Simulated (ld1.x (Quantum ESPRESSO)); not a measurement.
# A TM potential for Tm, from input to tests, part 2 of 2

Do these settings give a usable potential? It is generated, then checked for transferability, scattering, ghosts and hardness.

ld1.x (Quantum ESPRESSO) 7.5; PBEsol, scalar-relativistic. Step numbers count through all parts.

**3. Testing the new file in other configurations**

Tm.test.in reads:

```
 &input
   title='Tm', zed=69., rel=1, dft='PBESOL', iswitch=2,
   config='[Xe] 4f13 5d0 6s2 6p0'
 /
 &test
   file_pseudo='Tm.UPF', nconf=8,
   configts(1)='4f13 5d0 6s2 6p0',
   configts(2)='4f13 5d0 6s1 6p0',
   configts(3)='4f13 5d0 6s0 6p0',
   configts(4)='4f12 5d0 6s0 6p0',
   configts(5)='4f13 5d0 6s1 6p1',
   configts(6)='4f12 5d0 6s2 6p0',
   configts(7)='4f13 5d1 6s0 6p0',
   configts(8)='4f12 5d1 6s1 6p0'
 /
```

Run with:

```
ld1.x < Tm.test.in > Tm.test.out
```

Tm.test.out, the pseudopotential blocks, each with the warnings that came before it:

```text
     ---------------------- Testing the pseudopotential ----------------------

     Tm
     scalar relativistic calculation

     atomic number is 69.00   valence charge is 15.00
     dft =PBESOL   lsd =0 sic =0 latt =0  beta=0.20 tr2=1.0E-14
     mesh =1269 r(mesh) = 101.07810 xmin = -7.00 dx = 0.01250

     n l     nl             e AE (Ry)        e PS (Ry)    De AE-PS (Ry)
     4 3     4F   1(13.00)       -0.23060       -0.23060       -0.00000
     3 2     5D   1( 0.00)       -0.05901       -0.05901        0.00000
     1 0     6S   1( 2.00)       -0.28605       -0.28605        0.00000
     2 1     6P   1( 0.00)       -0.08075       -0.08075       -0.00000

     eps = 1.9E-16  iter =  9

     Etot =  -27126.386792 Ry,  -13563.193396 Ha, -369073.294222 eV
     Etotps =  -211.990050 Ry,    -105.995025 Ha,   -2884.271563 eV

     Ekin =     429.479868 Ry,     214.739934 Ha,    5843.371280 eV
     Encl =    -450.780154 Ry,    -225.390077 Ha,   -6133.176436 eV
     Ehrt =     199.905994 Ry,      99.952997 Ha,    2719.859608 eV
     Ecxc =     -47.697961 Ry,     -23.848981 Ha,    -648.963826 eV
     (Ecc =     -13.930078 Ry,      -6.965039 Ha,    -189.528362 eV)
     Epseu=    -342.897796 Ry,    -171.448898 Ha,   -4665.362189 eV

     ---------------------- End of pseudopotential test ----------------------

     Warning: n=2, l=1 expected 0 nodes, found 1
     ---------------------- Testing the pseudopotential ----------------------

     Tm
     scalar relativistic calculation

     atomic number is 69.00   valence charge is 15.00
     dft =PBESOL   lsd =0 sic =0 latt =0  beta=0.20 tr2=1.0E-14
     mesh =1269 r(mesh) = 101.07810 xmin = -7.00 dx = 0.01250

     n l     nl             e AE (Ry)        e PS (Ry)    De AE-PS (Ry)
     4 3     4F   1(13.00)       -0.72063       -0.71992       -0.00071
     3 2     5D   1( 0.00)       -0.48335       -0.48510        0.00175
     1 0     6S   1( 1.00)       -0.67266       -0.67414        0.00148
     2 1     6P   1( 0.00)       -0.40139       -0.40139        0.00000

     eps = 1.7E-15  iter = 10

     Etot =  -27125.911259 Ry,  -13562.955630 Ha, -369066.824272 eV
     Etotps =  -211.513852 Ry,    -105.756926 Ha,   -2877.792565 eV
     dEtot_ae =       0.475533 Ry
     dEtot_ps =       0.476198 Ry,   Delta E=      -0.000665 Ry

     Ekin =     429.920877 Ry,     214.960438 Ha,    5849.371514 eV
     Encl =    -443.427188 Ry,    -221.713594 Ha,   -6033.134243 eV
     Ehrt =     192.887581 Ry,      96.443791 Ha,    2624.369237 eV
     Ecxc =     -47.409765 Ry,     -23.704883 Ha,    -645.042717 eV
     (Ecc =     -13.930078 Ry,      -6.965039 Ha,    -189.528362 eV)
     Epseu=    -343.485357 Ry,    -171.742678 Ha,   -4673.356357 eV

     ---------------------- End of pseudopotential test ----------------------

     ---------------------- Testing the pseudopotential ----------------------

     Tm
     scalar relativistic calculation

     atomic number is 69.00   valence charge is 15.00
     dft =PBESOL   lsd =0 sic =0 latt =0  beta=0.20 tr2=1.0E-14
     mesh =1269 r(mesh) = 101.07810 xmin = -7.00 dx = 0.01250

     n l     nl             e AE (Ry)        e PS (Ry)    De AE-PS (Ry)
     4 3     4F   1(13.00)       -1.29225       -1.29603        0.00377
     3 2     5D   1( 0.00)       -0.98175       -0.99137        0.00962  !
     1 0     6S   1( 0.00)       -1.09336       -1.10192        0.00856  !
     2 1     6P   1( 0.00)       -0.75031       -0.75031        0.00000

     eps = 1.9E-15  iter =  9

     Etot =  -27125.030639 Ry,  -13562.515320 Ha, -369054.842832 eV
     Etotps =  -210.628710 Ry,    -105.314355 Ha,   -2865.749593 eV
     dEtot_ae =       1.356152 Ry
     dEtot_ps =       1.361340 Ry,   Delta E=      -0.005187 Ry

     Ekin =     430.552887 Ry,     215.276443 Ha,    5857.970449 eV
     Encl =    -434.740740 Ry,    -217.370370 Ha,   -5914.949101 eV
     Ehrt =     185.140509 Ry,      92.570254 Ha,    2518.964947 eV
     Ecxc =     -47.112097 Ry,     -23.556049 Ha,    -640.992735 eV
     (Ecc =     -13.930078 Ry,      -6.965039 Ha,    -189.528362 eV)
     Epseu=    -344.469268 Ry,    -172.234634 Ha,   -4686.743153 eV

     ---------------------- End of pseudopotential test ----------------------

     Warning: n=1, l=0 expected 0 nodes, found 1
     Warning: n=4, l=3 expected 0 nodes, found 1
     ---------------------- Testing the pseudopotential ----------------------

     Tm
     scalar relativistic calculation

     atomic number is 69.00   valence charge is 15.00
     dft =PBESOL   lsd =0 sic =0 latt =0  beta=0.20 tr2=1.0E-14
     mesh =1269 r(mesh) = 101.07810 xmin = -7.00 dx = 0.01250

     n l     nl             e AE (Ry)        e PS (Ry)    De AE-PS (Ry)
     4 3     4F   1(12.00)       -2.63062       -2.84014        0.20951  !
     3 2     5D   1( 0.00)       -1.83583       -1.91435        0.07852  !
     1 0     6S   1( 0.00)       -1.74596       -1.74596        0.00000
     2 1     6P   1( 0.00)       -1.30062       -1.30062        0.00000

     eps = 7.7E-16  iter =  9

     Etot =  -27123.085688 Ry,  -13561.542844 Ha, -369028.380419 eV
     Etotps =  -208.589211 Ry,    -104.294605 Ha,   -2838.000787 eV
     dEtot_ae =       3.301104 Ry
     dEtot_ps =       3.400839 Ry,   Delta E=      -0.099736 Ry

     Ekin =     417.561947 Ry,     208.780974 Ha,    5681.219717 eV
     Encl =    -410.692517 Ry,    -205.346258 Ha,   -5587.756354 eV
     Ehrt =     165.573101 Ry,      82.786550 Ha,    2252.736795 eV
     Ecxc =     -45.280301 Ry,     -22.640151 Ha,    -616.069885 eV
     (Ecc =     -13.930078 Ry,      -6.965039 Ha,    -189.528362 eV)
     Epseu=    -335.751440 Ry,    -167.875720 Ha,   -4568.131060 eV

     ---------------------- End of pseudopotential test ----------------------

     BEWARE! Errors in PS-KS equations
     ---------------------- Testing the pseudopotential ----------------------

     Tm
     scalar relativistic calculation

     atomic number is 69.00   valence charge is 15.00
     dft =PBESOL   lsd =0 sic =0 latt =0  beta=0.20 tr2=1.0E-14
     mesh =1269 r(mesh) = 101.07810 xmin = -7.00 dx = 0.01250

     n l     nl             e AE (Ry)        e PS (Ry)    De AE-PS (Ry)
     4 3     4F   1(13.00)       -0.34462       -0.43368        0.08906  !
     3 2     5D   1( 0.00)       -0.13759       -0.04128       -0.09631  !
     1 0     6S   1( 1.00)       -0.34943       -0.61360        0.26417  !
     2 1     6P   1( 1.00)       -0.13165       -0.13165        0.00000

     eps = 4.6E-17  iter = 24

     Etot =  -27126.175295 Ry,  -13563.087647 Ha, -369070.416662 eV
     Etotps =   -20.313145 Ry,     -10.156572 Ha,    -276.374411 eV
     dEtot_ae =       0.211497 Ry
     dEtot_ps =     191.676905 Ry,   Delta E=    -191.465409 Ry

     Ekin =      -6.383067 Ry,      -3.191533 Ha,     -86.846048 eV
     Encl =       0.000000 Ry,       0.000000 Ha,       0.000000 eV
     Ehrt =       0.000000 Ry,       0.000000 Ha,       0.000000 eV
     Ecxc =     -13.930078 Ry,      -6.965039 Ha,    -189.528362 eV
     (Ecc =     -13.930078 Ry,      -6.965039 Ha,    -189.528362 eV)

     ---------------------- End of pseudopotential test ----------------------

     BEWARE! Errors in PS-KS equations
     Warning: n=3, l=2 expected 0 nodes, found 2
     ---------------------- Testing the pseudopotential ----------------------

     Tm
     scalar relativistic calculation

     atomic number is 69.00   valence charge is 15.00
     dft =PBESOL   lsd =0 sic =0 latt =0  beta=0.20 tr2=1.0E-14
     mesh =1269 r(mesh) = 101.07810 xmin = -7.00 dx = 0.01250

     n l     nl             e AE (Ry)        e PS (Ry)    De AE-PS (Ry)
     4 3     4F   1(12.00)       -1.35680       -1.84839        0.49159  !
     3 2     5D   1( 0.00)       -0.69590       -0.69590        0.00000
     1 0     6S   1( 2.00)       -0.79706       -0.79706        0.00000
     2 1     6P   1( 0.00)       -0.47840       -0.47840        0.00000

     eps = 8.3E-20  iter =  6

     Etot =  -27125.615880 Ry,  -13562.807940 Ha, -369062.805430 eV
     Etotps =   -37.704875 Ry,     -18.852438 Ha,    -513.000963 eV
     dEtot_ae =       0.770912 Ry
     dEtot_ps =     174.285175 Ry,   Delta E=    -173.514263 Ry

     Ekin =     -23.774798 Ry,     -11.887399 Ha,    -323.472600 eV
     Encl =       0.000000 Ry,       0.000000 Ha,       0.000000 eV
     Ehrt =       0.000000 Ry,       0.000000 Ha,       0.000000 eV
     Ecxc =     -13.930078 Ry,      -6.965039 Ha,    -189.528362 eV
     (Ecc =     -13.930078 Ry,      -6.965039 Ha,    -189.528362 eV)

     ---------------------- End of pseudopotential test ----------------------

     ---------------------- Testing the pseudopotential ----------------------

     Tm
     scalar relativistic calculation

     atomic number is 69.00   valence charge is 15.00
     dft =PBESOL   lsd =0 sic =0 latt =0  beta=0.20 tr2=1.0E-14
     mesh =1269 r(mesh) = 101.07810 xmin = -7.00 dx = 0.01250

     n l     nl             e AE (Ry)        e PS (Ry)    De AE-PS (Ry)
     4 3     4F   1(13.00)       -0.60908       -0.58987       -0.01921  !
     3 2     5D   1( 1.00)       -0.41158       -0.41052       -0.00106
     1 0     6S   1( 0.00)       -0.61837       -0.62068        0.00231
     2 1     6P   1( 0.00)       -0.36414       -0.36414        0.00000

     eps = 1.1E-15  iter = 11

     Etot =  -27125.712829 Ry,  -13562.856415 Ha, -369064.124496 eV
     Etotps =  -211.313386 Ry,    -105.656693 Ha,   -2875.065086 eV
     dEtot_ae =       0.673962 Ry
     dEtot_ps =       0.676664 Ry,   Delta E=      -0.002701 Ry

     Ekin =     429.795981 Ry,     214.897990 Ha,    5847.672223 eV
     Encl =    -445.586608 Ry,    -222.793304 Ha,   -6062.514644 eV
     Ehrt =     194.631218 Ry,      97.315609 Ha,    2648.092630 eV
     Ecxc =     -47.586008 Ry,     -23.793004 Ha,    -647.440623 eV
     (Ecc =     -13.930078 Ry,      -6.965039 Ha,    -189.528362 eV)
     Epseu=    -342.567970 Ry,    -171.283985 Ha,   -4660.874671 eV

     ---------------------- End of pseudopotential test ----------------------

     BEWARE! Errors in PS-KS equations
     ---------------------- Testing the pseudopotential ----------------------

     Tm
     scalar relativistic calculation

     atomic number is 69.00   valence charge is 15.00
     dft =PBESOL   lsd =0 sic =0 latt =0  beta=0.20 tr2=1.0E-14
     mesh =1269 r(mesh) = 101.07810 xmin = -7.00 dx = 0.01250

     n l     nl             e AE (Ry)        e PS (Ry)    De AE-PS (Ry)
     4 3     4F   1(12.00)       -1.19304       -1.89893        0.70589  !
     3 2     5D   1( 1.00)       -0.59322       -1.14236        0.54915  !
     1 0     6S   1( 1.00)       -0.73146       -0.73146        0.00000
     2 1     6P   1( 0.00)       -0.43423       -0.43423        0.00000

     eps = 6.3E-15  iter = 23

     Etot =  -27125.495582 Ry,  -13562.747791 Ha, -369061.168694 eV
     Etotps =  -210.839073 Ry,    -105.419536 Ha,   -2868.611723 eV
     dEtot_ae =       0.891210 Ry
     dEtot_ps =       1.150977 Ry,   Delta E=      -0.259767 Ry

     Ekin =     417.080025 Ry,     208.540013 Ha,    5674.662828 eV
     Encl =    -425.277102 Ry,    -212.638551 Ha,   -5786.189747 eV
     Ehrt =     177.294315 Ry,      88.647157 Ha,    2412.212038 eV
     Ecxc =     -46.072970 Ry,     -23.036485 Ha,    -626.854689 eV
     (Ecc =     -13.930078 Ry,      -6.965039 Ha,    -189.528362 eV)
     Epseu=    -333.863340 Ry,    -166.931670 Ha,   -4542.442153 eV

     ---------------------- End of pseudopotential test ----------------------
```

3 tests gave no usable energy difference (4f13 5d0 6s1 6p1; 4f12 5d0 6s2 6p0; 4f12 5d1 6s1 6p0).

Excitation and ionisation energies from 4f13 5d0 6s2 6p0, with the error of the potential. A star marks tests that logged a warning.

```tsv
valence configuration	charge	ΔE all-electron (eV)	error AE − PS (meV)
4f13 5d0 6s1 6p0 *	+1	6.470	-9.0
4f13 5d0 6s0 6p0	+2	18.451	-71
4f12 5d0 6s0 6p0 *	+3	44.914	-1357
4f13 5d1 6s0 6p0	+1	9.170	-37
```

**4. Scattering by logarithmic derivatives**

Taken from the files of the generation run. The phase is arctan(r·u′/u) with u = r·R, unwrapped, with energies in Ry. A pole is an energy at which the radial function vanishes at the test radius. The pseudo phase is shifted by a multiple of π to meet the all-electron one at the reference energy. Levels narrower than the energy grid can be missing from the poles. The last column is the largest difference on the grid between −1 and +1 Ry.

| channel | radius (bohr) | reference (Ry) | poles AE | poles PS | window around the reference with phases within 0.05 rad (Ry) | largest difference near zero (rad) |
| --- | --- | --- | --- | --- | --- | --- |
| s | 4.47 | -0.29 | 0.13, 2.84 | -1.95, 0.13, 2.52 | -1.9 to 1.0 | 0.024 |
| p | 4.47 | -0.08 | -1.97, 0.73, 3.68 | -0.15, 0.77, 3.49 | -0.1 to 1.7 | 3.137 |
| d | 4.47 | -0.06 | 0.12, 1.96 | 0.12, 1.96 | the whole range | 0.004 |
| f | 4.47 | -0.23 | -0.23, 1.57, 3.95 | -0.23, 1.59, 4.15 | below 2.3 | 0.018 |

Phases (rad) along the scan:

| E (Ry) | p AE | p PS | f AE | f PS |
| --- | --- | --- | --- | --- |
| -2.00 | 1.360 | 1.400 | 1.424 | 1.424 |
| -1.52 | -1.769 | 1.370 | 1.406 | 1.406 |
| -1.04 | -1.823 | 1.315 | 1.380 | 1.380 |
| -0.56 | -1.958 | 1.177 | 1.337 | 1.337 |
| -0.08 | -2.971 | -2.971 | -1.881 | -1.881 |
| 0.40 | -4.555 | -4.542 | -2.184 | -2.181 |
| 0.88 | -4.756 | -4.744 | -4.107 | -4.090 |
| 1.36 | -4.897 | -4.878 | -4.637 | -4.630 |
| 1.84 | -5.352 | -5.279 | -4.795 | -4.783 |
| 2.32 | -7.437 | -7.448 | -5.048 | -4.987 |
| 2.80 | -7.725 | -7.741 | -7.310 | -6.960 |
| 3.28 | -7.811 | -7.828 | -7.734 | -7.693 |
| 3.76 | -7.862 | -7.884 | -7.829 | -7.805 |
| 4.24 | -7.907 | -7.947 | -7.889 | -7.864 |
| 4.72 | -7.968 | -8.082 | -7.959 | -7.918 |

**5. Plane-wave convergence, by spherical Bessel functions**

This step uses the generator's waves and projectors in a separate script. Basis: spherical Bessel functions vanishing at 20 bohr, q² up to the cutoff; potential fixed at the reference.

All-electron valence levels (Ry): 6s -0.2861, 6p -0.0808, 4f -0.2306, 5d -0.0590. The lowest levels of each channel (Ry) by cutoff; the last column sums, over occupied levels, occupation times the distance from the level at 400 Ry. A positive value at high cutoff is not a bound level.

| cutoff (Ry) | s #1 | s #2 | p #1 | p #2 | f #1 | d #1 | Σ f·Δε (mRy) |
| --- | --- | --- | --- | --- | --- | --- | --- |
| 8 | -1.5570 | -0.2851 | -0.0807 | 0.0493 | 0.0987 | -0.0215 | 4282.9 |
| 18 | -1.9547 | -0.2860 | -0.1516 | -0.0807 | 0.0987 | -0.0579 | 4281.1 |
| 35 | -1.9558 | -0.2861 | -0.1597 | -0.0807 | 0.0987 | -0.0590 | 4281.0 |
| 55 | -1.9560 | -0.2861 | -0.1598 | -0.0807 | 0.0987 | -0.0590 | 4281.0 |
| 90 | -1.9560 | -0.2861 | -0.1598 | -0.0807 | 0.0987 | -0.0590 | 4281.0 |
| 140 | -1.9560 | -0.2861 | -0.1598 | -0.0807 | 0.0985 | -0.0590 | 4278.9 |
| 230 | -1.9560 | -0.2861 | -0.1598 | -0.0807 | -0.2290 | -0.0590 | 21.2 |
| 260 | -1.9560 | -0.2861 | -0.1598 | -0.0807 | -0.2301 | -0.0590 | 7.0 |
| 400 | -1.9560 | -0.2861 | -0.1598 | -0.0807 | -0.2306 | -0.0590 | 0.0 |

The sum stays within 10 mRy from 260 Ry and within 1 mRy only somewhere over 300 Ry. The sum leaves out empty levels, which can need more. Ghost test: ghost states, bound below the all-electron valence or empty levels of the same l: s at -26.6 eV, p at -2.17 eV.

**6. Summary of results**

The summary covers parts 1 to 2.

| quantity | value |
| --- | --- |
| cutoffs for 10 and 1 mRy, occupied levels | 260 Ry and over 300 Ry |
| bound ghosts | s at -26.61 eV, p at -2.17 eV |
| largest test error (AE − PS) | -1357 meV, for 4f12 5d0 6s0 6p0 (one of 5 tests with a warning) (3 tests unsolved) |
| largest phase difference near zero energy, channels read | 3.137 rad |

In words: A bound ghost (s, p) makes it unfit for use: electrons can fall into a state that the atom doesn't have. By total energies transferability is poor: the largest error is 1357 meV on 44.9 eV, for 4f12 5d0 6s0 6p0. Of the tests 3 gave no usable energy difference, which is a warning in itself. The potential is very hard: the looser tolerance needs 260 Ry. The tighter tolerance needs over 300 Ry, and converged work needs a cutoff nearer that. The slowest occupied level is 4f: taken alone it needs 260 Ry to come within 1 mRy, against 8 Ry for 6s. Near zero energy the largest phase difference among the channels read is 3.14 rad, in the p channel. A step near π is an extra or missing state, not a misfit of shape. The pseudo curves have poles with no partner nearby in the atom's: s at -1.95 Ry, p at -0.15 Ry. All of this concerns the isolated atom, not yet a solid.

Run time: the run behind this took 2.6 s (wall time) on one thread of Arm Neoverse V1. The machine was shared with other jobs.
